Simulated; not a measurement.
**Li3Al3Mo: a trial structure relaxed**

Aim: relax a trial structure of Li3Al3Mo and see where it ends.

Computed with an electronic-structure code (DFT PBE, scalar-relativistic, plane waves, PAW, unless a step's input says otherwise).

## Step 1: The system as given

Symmetry: P3m1, No. 156, trigonal system. Conventional cell: a = 3.060 Å, b = 3.060 Å, c = 15.835 Å, α = 90.00°, β = 90.00°, γ = 120.00°. Around Li (site symmetry 3m) lie 3 Al at 2.84 Å and 9 Li at 3.05 to 3.06 Å. Around Li (site symmetry 3m) lie 3 Mo at 3.05 Å and 9 Li at 3.05 to 3.06 Å. Li (site symmetry 3m) has 6 Al at 2.84 Å and 6 Li at 3.06 Å as nearest neighbours. Al (site symmetry 3m) is surrounded by 6 Li at 2.84 Å and 6 Al at 3.06 Å. Al (site symmetry 3m) is surrounded by 3 Al at 2.64 Å and 3 Mo at 2.84 Å. Al (site symmetry 3m) is surrounded by 3 Al at 2.64 Å and 3 Li at 2.84 Å. Around Mo (site symmetry 3m) lie 3 Al at 2.84 Å and 3 Li at 3.05 Å and 6 Mo at 3.06 Å.

As a file:

```
Li Al Mo
1.0
     3.06017    0.00000    0.00000
    -1.53009    2.65019    0.00000
     0.00000    0.00000   15.83482
Li Al Mo
3 3 1
Direct
  0.33333 0.66667 0.14064
  0.66667 0.33333 0.29760
  0.33333 0.66667 0.85936
  0.00000 0.00000 0.00000
  0.33333 0.66667 0.59519
  0.66667 0.33333 0.71873
  0.00000 0.00000 0.45456
```

Recipe of the guess: close-packed layers stacked ABCABCB|A (P3m1, No. 156). Its size is a rough estimate.

## Step 2: Probe: one point on a coarse mesh

input.yaml reads:

```yaml
crystal:
  lattice:
    - [3.0601733, 0.0, 0.0]
    - [-1.53008665, 2.65018781, 0.0]
    - [0.0, 0.0, 15.83481855]
  atoms:
    - { symbol: Li, position: [0.33333333, 0.66666667, 0.14063576] }
    - { symbol: Li, position: [0.66666667, 0.33333333, 0.2975961] }
    - { symbol: Li, position: [0.33333333, 0.66666667, 0.85936424] }
    - { symbol: Al, position: [0.0, 0.0, 0.0] }
    - { symbol: Al, position: [0.33333333, 0.66666667, 0.59519219] }
    - { symbol: Al, position: [0.66666667, 0.33333333, 0.71872847] }
    - { symbol: Mo, position: [0.0, 0.0, 0.45455643] }
basis:
  ecutwfc: 420
kpoints:
  mp_grid: { grid: [6, 6, 1] }
hamiltonian:
  xc: pbe
scf:
  occupations: { method: gaussian, width: 0.1 }
  lower_state_search: "off"
output:
  forces: true
  stress: true
  eigenvalues: true
```

Started as:

```bash
$ dft run input.yaml --threads 1 --pin off --max-ram 2560MiB --backend cpu --events-out ev --progress --plain --runs-dir out
```

Output, shortened:

```text
Warning: RAYON_NUM_THREADS=1 ignored (pool sized by the plan → 1); use --threads N
[...]
Pseudopotentials: kind: paw
Pseudopotential: Li, paw, valence charge 3, recommended cutoff 420 eV (normal), Li.paw
Pseudopotential: Al, paw, valence charge 3, recommended cutoff 420 eV (normal), Al.paw
Pseudopotential: Mo, paw, valence charge 14, recommended cutoff 420 eV (normal), Mo.paw
Functional definition: PBE
[...]
Crystal: 7 atoms, lattice volume = 128.421 Å³
Basis set: ecut = 420 eV, 2501 PW (Γ), exchange–correlation on 48×48×216 points (8 copies of the dense FFT grid, shifted against one another)
Bands: 23, of which v1, the nominal top of the filled ones, is band 16 counted from 1 (15 counted from 0)
Symmetry: 6 space group operations
[...]
E sigma→0 (E₀):  -7181.429940 eV
Entropy (-TS):   -0.019441 eV (-2.777 meV/atom)
Fermi energy:    5.743500 eV
[...]
--- Forces (eV/Å), atoms counted from 1 ---
  atom   1  Li    -0.00000000    -0.00000000    -0.29091170
  atom   2  Li     0.00000000    -0.00000000     0.47137055
  atom   3  Li     0.00000000     0.00000000    -0.02443626
  atom   4  Al     0.00000000     0.00000000     0.21083170
  atom   5  Al    -0.00000000    -0.00000000    -2.04430468
  atom   6  Al     0.00000000     0.00000000     1.32336609
  atom   7  Mo     0.00000000     0.00000000     0.35402574
[...]
--- Stress (GPa, compression-positive) ---
       -8.364767       0.000000       0.000000
        0.000000      -8.364767       0.000000
        0.000000       0.000000       0.396043
  P = ⅓ Tr σ = -5.4445 GPa (-54.445 kbar)
--- Band table (eV; the first three rows and the last of 7) ---
[... band rows left out ...]
[...]
```

It took 3.4 s on 1 thread of Intel Xeon at 2.70GHz, shared host; peak memory 0.36 GiB.

From the probe: pressure -5.4 GPa, largest force 2.04 eV/Å, gap on this mesh none (metal). A cheap, loose relaxation comes first.

[end of part 1 of 3]
